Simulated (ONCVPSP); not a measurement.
# An ONCV potential for germanium, from input to tests

Do these settings give a usable potential? It is generated, then checked for transferability, scattering, ghosts and hardness.

The numbers are computed with ONCVPSP 4.0.1.1 (patched build) (PBE, scalar-relativistic, spin-unpolarised reference atom).

### Step 1. Settings

The settings as typed:

```
element                 : germanium (Ge, Z = 32)
type                    : optimised norm-conserving Vanderbilt (ONCV)
frozen core             : [Ar]
valence charge          : 14
reference configuration : 3d10 4s2 4p2
partial waves           : 4s: rc 1.85 bohr, ncon 3, nbas 7, qcut 4.1 1/bohr, 1 projector; 4p: rc 1.75 bohr, ncon 3, nbas 7, qcut 5.6 1/bohr, 2 projectors, debl 1.1 Ha; 3d: rc 0.75 bohr, ncon 4, nbas 9, qcut 19.2 1/bohr, 2 projectors, debl 2.2 Ha
local potential         : polynomial inside 0.70 bohr (lpopt 5, dvloc0 -1 Ha)
core correction         : Teter function, fcfact 3.75, rcfact 1.35
```

The nodes and maxima of the atom's own shells, from an earlier all-electron run, set the scale for the radii.

All-electron outer shells of the reference configuration (PBE, scalar-relativistic, ld1.x):

```
shell  level (eV)  outermost node (bohr)  outermost maximum (bohr)
   3s     -168.49                   0.26                      0.54
   3p     -115.62                   0.23                      0.54
   3d      -29.31                      –                      0.50
   4s      -11.73                   0.77                      1.75
   4p       -3.90                   0.82                      2.22
```

### Step 2. Generation

Ge.dat reads:

```
# ATOM AND REFERENCE CONFIGURATION
# atsym  z   nc   nv     iexc    psfile
  Ge 32.00    5    3        4      upf
#
#   n    l    f
    1    0    2.00
    2    0    2.00
    2    1    6.00
    3    0    2.00
    3    1    6.00
    3    2   10.00
    4    0    2.00
    4    1    2.00
#
# PSEUDOPOTENTIAL AND OPTIMIZATION
# lmax
    2
#
#   l,   rc,      ep,       ncon, nbas, qcut
    0    1.85    0.00    3    7    4.10
    1    1.75    0.00    3    7    5.60
    2    0.75    0.00    4    9   19.20
#
# LOCAL POTENTIAL
# lloc, lpopt,  rc(5),   dvloc0
    4    5    0.70   -1.00
#
# VANDERBILT-KLEINMAN-BYLANDER PROJECTORs
# l, nproj, debl
    0    1    3.60
    1    2    1.10
    2    2    2.20
#
# MODEL CORE CHARGE
# icmod, fcfact, rcfact
    3    3.75    1.35
#
# LOG DERIVATIVE ANALYSIS
# epsh1, epsh2, depsh
   -3.00    5.00    0.02
#
# OUTPUT GRID
# rlmax, drl
    6.00    0.01
#
# TEST CONFIGURATIONS
# ncnf
    4
# nvcnf
#   n    l    f
    3
    3    2   10.00
    4    0    2.00
    4    1    1.00
#
    3
    3    2   10.00
    4    0    2.00
    4    1    0.00
#
    3
    3    2   10.00
    4    0    1.00
    4    1    0.00
#
    3
    3    2   10.00
    4    0    2.00
    4    1    1.50
#
```

Command:

```console
$ oncvpsp.x < Ge.dat > Ge.out
```

The output, Ge.out (without the consistency checks and plot data):

```text
ONCVPSP  (Optimized Norm-Conservinng Vanderbilt PSeudopotential)
scalar-relativistic version 4.0.1.1, modified

#   n    l    f        energy (Ha)
    1    0    2.00    -4.0281571E+02
    2    0    2.00    -5.0412488E+01
    2    1    6.00    -4.4051811E+01
    3    0    2.00    -6.1919266E+00
    3    1    6.00    -4.2489733E+00
    3    2   10.00    -1.0771536E+00
    4    0    2.00    -4.3112376E-01
    4    1    2.00    -1.4315416E-01

Reference configufation results
  iterations    25
  all-electron total energy (Ha)   -2.09883316D+03

Begin loop to  construct optimized pseudo wave functions
and semi-local pseudopoentials for all angular momenta

Calculating optimized projector #   1

 for l=   0

    Fraction of norm inside rc  0.418846
    Optimizing pswf for qcut=   4.09 a_B^-1,  ecut=   8.38 Ha
    Residual kinetic energy error=  3.53D-04 Ha

    Energy error per electron        Cutoff
         Ha          eV             Ha
         0.01000     0.27211        4.99
         0.00100     0.02721        7.31
         0.00010     0.00272       21.69
         0.00001     0.00027       52.14

   Wellstate for l =  1  n =  5
     eigenvalue =   0.9568
     asymptotic potential =   1.4568
     half-point radius =  3.7966

Calculating optimized projector #   1

 for l=   1

    Fraction of norm inside rc  0.162312
    Optimizing pswf for qcut=   5.61 a_B^-1,  ecut=  15.73 Ha
    Residual kinetic energy error=  8.11D-07 Ha

    Energy error per electron        Cutoff
         Ha          eV             Ha
         0.01000     0.27211        1.94
         0.00100     0.02721        7.74
         0.00010     0.00272       10.92
         0.00001     0.00027       13.37

Calculating optimized projector #   2

 for l=   1

    Fraction of norm inside rc  0.189127
    Optimizing pswf for qcut=   5.61 a_B^-1,  ecut=  15.73 Ha
    Residual kinetic energy error=  1.82D-04 Ha

    Energy error per electron        Cutoff
         Ha          eV             Ha
         0.01000     0.27211        4.67
         0.00100     0.02721        8.90
         0.00010     0.00272       31.02
         0.00001     0.00027       83.16

   Wellstate for l =  2  n =  4
     eigenvalue =   1.1228
     asymptotic potential =   1.6228
     half-point radius =  2.4160

Calculating optimized projector #   1

 for l=   2

    Fraction of norm inside rc  0.606701
    Optimizing pswf for qcut=  19.20 a_B^-1,  ecut= 184.29 Ha
    Residual kinetic energy error=  3.20D-05 Ha

    Energy error per electron        Cutoff
         Ha          eV             Ha
         0.01000     0.27211      133.29
         0.00100     0.02721      156.11
         0.00010     0.00272      174.18
         0.00001     0.00027      372.99

Calculating optimized projector #   2

 for l=   2

    Fraction of norm inside rc  0.068325
    Optimizing pswf for qcut=  19.20 a_B^-1,  ecut= 184.29 Ha
    Residual kinetic energy error=  8.93D-06 Ha

    Energy error per electron        Cutoff
         Ha          eV             Ha
         0.01000     0.27211      114.84
         0.00100     0.02721      143.82
         0.00010     0.00272      164.91
         0.00001     0.00027      184.01

Construct Vanderbilt / Kleinmman-Bylander projectors

B matrix Hermiticity error, ll=   1
   1   2    4.7188E-05

  Orthonormal projector coefficients  7.7374E+00  8.1365E-01

B matrix Hermiticity error, ll=   2
   1   2    3.9661E-04

  Orthonormal projector coefficients -2.3636E+01 -5.7745E+00

Model core correction analysis
  based on d2Exc/dn_idn_j

d2excae - all-electron derivatives

   -3.327379D-02   -5.844769D-03   -2.590945D-03
   -5.844301D-03   -3.187473D-02   -2.444178D-02
   -2.590760D-03   -2.444037D-02   -2.623767D-02

d2excps - pseudofunction derivatives with no core correction

   -5.376770D-02   -6.502998D-03   -2.538346D-03
   -6.502373D-03   -3.263365D-02   -2.490770D-02
   -2.538159D-03   -2.490680D-02   -2.646910D-02

rms 2nd derivative error    6.847031E-03

rmatch, rhocmatch    0.7372   19.0825

Teter function model core charge with specified parameters

d2excps - pseudofunction derivatives with core correction

   -4.085661D-02   -6.059987D-03   -2.438570D-03
   -6.059486D-03   -3.216007D-02   -2.470806D-02
   -2.438391D-03   -2.470703D-02   -2.638230D-02

rms 2nd derivative error    2.536022E-03

Pseudoatom total energy  -93.932633

Diagnostic tests using Vanderbilt-Kleinman-Bylander pseudopotentials
  1 or more projectors used as specified by nproj input data

   l    rcore       rmatch      e in        delta e   norm test  slope test

   0   1.8521509   1.9083862  -0.4311238   0.0000311   1.0000133   1.0004103

   1   1.7550704   1.8083582  -0.1431542  -0.0000023   0.9999939   1.0000408
   1   1.7550704   1.8083582   0.9568458   0.0001567   1.0000580   1.0000580

   2   0.7505529   0.7733413  -1.0771536  -0.0000215   1.0002348   1.0002406
   2   0.7505529   0.7733413   1.1228464  -0.0000546   1.0005174   1.0005174

 Testing for bound ghosts
   n   l    E NL Schr. Eq   E Basis Diag.   E Cutoff

       0                      -12.189914     36.49  WARNING - GHOST(-)
   1   0       -0.431093       -0.427957     36.49

   2   1       -0.143156       -0.113411     71.41

   3   2       -1.077175       -1.052294    786.10

 Testing for highly-localized positive-energy ghosts
       l    <radius>/rc     E Basis Diag.   E Cutoff

       1        0.265941        0.243917     71.41  WARNING - GHOST(+)

Test configuration 0

   n   l     f        eae           eps        diff
   1   0  2.0000 -402.81570560
   2   0  2.0000  -50.41248757
   2   1  6.0000  -44.05181077
   3   0  2.0000   -6.19192659
   3   1  6.0000   -4.24897334
   3   2 10.0000   -1.07715362   -1.07717510   -2.15D-05
   4   0  2.0000   -0.43112376   -0.43109262    3.11D-05
   4   1  2.0000   -0.14315416   -0.14315642   -2.25D-06

    Total energies and differences
      AE_ref= -2.09883316D+03  AE_tst= -2.09883316D+03  dif=  0.00D+00
      PS_ref= -9.39326325D+01  PS_tst= -9.39326325D+01  dif=  2.56D-13
      PSP excitation error= -2.56D-13

Test configuration 1

   n   l     f        eae           eps        diff
   1   0  2.0000 -403.15060002
   2   0  2.0000  -50.74465659
   2   1  6.0000  -44.38432619
   3   0  2.0000   -6.52362329
   3   1  6.0000   -4.58069972
   3   2 10.0000   -1.40818962   -1.40571410    2.48D-03
   4   0  2.0000   -0.72980429   -0.72962197    1.82D-04
   4   1  1.0000   -0.41315242   -0.41309425    5.82D-05

    Total energies and differences
      AE_ref= -2.09883316D+03  AE_tst= -2.09855959D+03  dif=  2.74D-01
      PS_ref= -9.39326325D+01  PS_tst= -9.36590429D+01  dif=  2.74D-01
      PSP excitation error= -1.95D-05

Test configuration 2

   n   l     f        eae           eps        diff
   1   0  2.0000 -403.55957955
   2   0  2.0000  -51.14734444
   2   1  6.0000  -44.78776752
   3   0  2.0000   -6.92516083
   3   1  6.0000   -4.98220147
   3   2 10.0000   -1.80786425   -1.80011772    7.75D-03
   4   0  2.0000   -1.07491036   -1.07422379    6.87D-04

    Total energies and differences
      AE_ref= -2.09883316D+03  AE_tst= -2.09799220D+03  dif=  8.41D-01
      PS_ref= -9.39326325D+01  PS_tst= -9.30917962D+01  dif=  8.41D-01
      PSP excitation error=  1.17D-04

Test configuration 3

psatom: WARNING lschvkbb convergence error n,l,iter=   2   1  37
ea(ii),et,emin,emax -7.430586E-01 -7.657464E-01 -7.657464E-01 -7.657464E-01
run_config: WARNING for fully non-local PS atom, stg. 1
 WARNING no output for configuration 4

Test configuration 4

   n   l     f        eae           eps        diff
   1   0  2.0000 -402.97252862
   2   0  2.0000  -50.56834206
   2   1  6.0000  -44.20779277
   3   0  2.0000   -6.34761581
   3   1  6.0000   -4.40468137
   3   2 10.0000   -1.23263510   -1.23170174    9.33D-04
   4   0  2.0000   -0.57328375   -0.57319696    8.68D-05
   4   1  1.5000   -0.27134665   -0.27133554    1.11D-05

    Total energies and differences
      AE_ref= -2.09883316D+03  AE_tst= -2.09873018D+03  dif=  1.03D-01
      PS_ref= -9.39326325D+01  PS_tst= -9.38296488D+01  dif=  1.03D-01
      PSP excitation error= -1.20D-05
```

Run time: 5.2 s. Hardware: 1 thread of Neoverse-N1, shared host.

All-electron and pseudo partial waves u(r) = r·R(r), from the program's wave files:

```tsv
r (bohr)	4s AE	4s PS
0.093	0.1345	0.0164
0.185	0.1658	0.0345
0.278	-0.0804	0.0566
0.370	-0.2796	0.0838
0.463	-0.3473	0.1181
0.555	-0.3022	0.1595
0.648	-0.1885	0.2088
0.740	-0.0453	0.2640
0.833	0.1055	0.3246
0.925	0.2462	0.3872
1.018	0.3724	0.4509
1.110	0.4782	0.5123
1.203	0.5654	0.5708
1.295	0.6330	0.6235
1.388	0.6843	0.6701
1.480	0.7201	0.7077
1.573	0.7434	0.7357
1.665	0.7554	0.7523
1.758	0.7582	0.7577
1.850	0.7533	0.7533
1.943	0.7420	0.7420
2.035	0.7257	0.7257
2.128	0.7053	0.7053
2.220	0.6820	0.6820
2.313	0.6562	0.6562
2.405	0.6291	0.6291
```

Densities times 4π (e/bohr³); a dash where the program caps the true core:

```tsv
r (bohr)	pseudo valence	true core	model core
0.093	3.138	–	69.61
0.278	74.1	228.8	55.81
0.463	68.98	67.68	35.55
0.648	28.61	31.43	17.6
0.833	12.43	10.65	6.485
1.018	5.681	3.205	1.636
1.203	2.882	0.9269	0.2325
1.388	1.685	0.2654	0.008639
1.573	1.121	0.07624	0.0009347
1.758	0.8024	0.02202	0.0009698
1.943	0.5897	0.006427	2.584e-05
2.128	0.4393	0.001895	6.049e-05
2.313	0.3288	0.0005629	3.258e-05
```

### Step 3. Transferability, from the output's test configurations

1 test gave no usable energy difference (3d10 4s1 4p0).

The tests as a table, with energies relative to 3d10 4s2 4p2.

| valence configuration | charge | ΔE all-electron (eV) | error AE − PS (meV) |
| --- | --- | --- | --- |
| 3d10 4s2 4p1 | +1 | 7.444 | -0.5 |
| 3d10 4s2 4p0 | +2 | 22.884 | +3.2 |
| 3d10 4s2 4p1.5 | +0.5 | 2.802 | -0.3 |

### Step 4. Scattering by logarithmic derivatives

Taken from the files of the generation run. The phase is arctan(r·R′/R) of the radial function R, unwrapped, with energies in Ha. A pole is an energy at which the radial function vanishes at the test radius. The pseudo phase is shifted by a multiple of π to meet the all-electron one at the reference energy. Levels narrower than the energy grid can be missing from the poles. The last column is the largest difference on the grid between −0.5 and +0.5 Ha.

| channel | radius (bohr) | reference (Ha) | poles AE | poles PS | window around the reference with phases within 0.05 rad (Ha) | largest difference near zero (rad) |
| --- | --- | --- | --- | --- | --- | --- |
| s | 1.87 | -0.43 | 1.46 | 1.22, 4.61 | below 1.5 | 0.008 |
| p | 1.78 | -0.14 | 2.79 | 0.23, 2.79 | below 0.2 | 3.140 |
| d | 0.76 | -1.08 | 3.42 | 3.42 | the whole range | 0.000 |

Phases (rad) along the scan:

```tsv
E (Ha)	p AE	p PS	d AE	d PS
-2.98	1.250	1.239	-0.372	-0.372
-2.54	1.203	1.195	-0.572	-0.572
-2.10	1.139	1.133	-0.747	-0.747
-1.66	1.044	1.039	-0.895	-0.895
-1.22	0.883	0.879	-1.018	-1.018
-0.78	0.575	0.573	-1.118	-1.118
-0.34	-0.015	-0.015	-1.201	-1.201
0.10	-0.686	-0.686	-1.270	-1.270
0.54	-1.073	-4.214	-1.328	-1.328
0.98	-1.271	-4.413	-1.378	-1.378
1.42	-1.386	-4.528	-1.422	-1.422
1.86	-1.463	-4.604	-1.461	-1.461
2.30	-1.520	-4.661	-1.495	-1.495
2.74	-1.566	-4.707	-1.527	-1.527
3.18	-1.608	-4.750	-1.556	-1.556
3.62	-1.649	-4.792	-1.583	-1.583
4.06	-1.695	-4.840	-1.609	-1.609
4.50	-1.750	-4.901	-1.633	-1.633
4.94	-1.826	-4.994	-1.657	-1.657
```

### Step 5. Convergence and ghost test

Read off the output, the cutoffs (Ha) at which the residual kinetic energy of the hardest occupied pseudo-wave falls to 1 and 0.1 mHa per electron: 156 Ha and 174 Ha.

The program's own ghost test: GHOST(-) flagged for s at -331.7 eV; GHOST(+) flagged for p at 6.6 eV.

Cutoff (Ha) at which the first wave of each channel reaches a given error (Ha per electron):

```tsv
error	s	p	d
1.0e-02	5.0	1.9	133.3
3.2e-03	6.3	5.0	145.6
1.0e-03	7.3	7.7	156.1
3.2e-04	9.1	9.5	164.8
1.0e-04	21.7	10.9	174.2
3.2e-05	37.9	12.3	186.2
1.0e-05	52.1	13.4	373.0
```

### Step 6. Summary of results

| quantity | value |
| --- | --- |
| cutoffs for 1 and 0.1 mHa per electron, occupied waves | 156 Ha and 174 Ha |
| bound ghosts | s at -331.70 eV |
| GHOST(+) flags | p at 7 eV |
| largest test error (AE − PS) | +3.2 meV, for 3d10 4s2 4p0 (1 test unsolved) |
| largest phase difference near zero energy, channels read | 3.140 rad |
| rms error of d²Exc/dn², without and with the model core | 6.85 and 2.54 mHa |

**Reading.** A bound ghost (s) makes it unfit for use: electrons can fall into a state that the atom doesn't have. By total energies transferability is very good where solved: the largest error is 3.2 meV on 22.9 eV, for 3d10 4s2 4p0. Atomic tests can pass in spite of a ghost, since they solve only for the levels asked. Of the tests 1 gave no usable energy difference, which is a warning in itself. It counts as very hard, with 156 Ha needed at the looser tolerance. At the looser tolerance the 3d wave is the slowest; 4p needs 8 Ha. Of the channels read, p scatters worst near zero energy, by up to 3.14 rad. A step near π is an extra or missing state, not a misfit of shape. The pseudo curves have a pole with no partner nearby in the atom's: p at 0.23 Ha. At positive energy that is a spurious or a displaced resonance. The program also flags highly localised states, GHOST(+) (p). These are tests on the free atom; a crystal test is still owed.
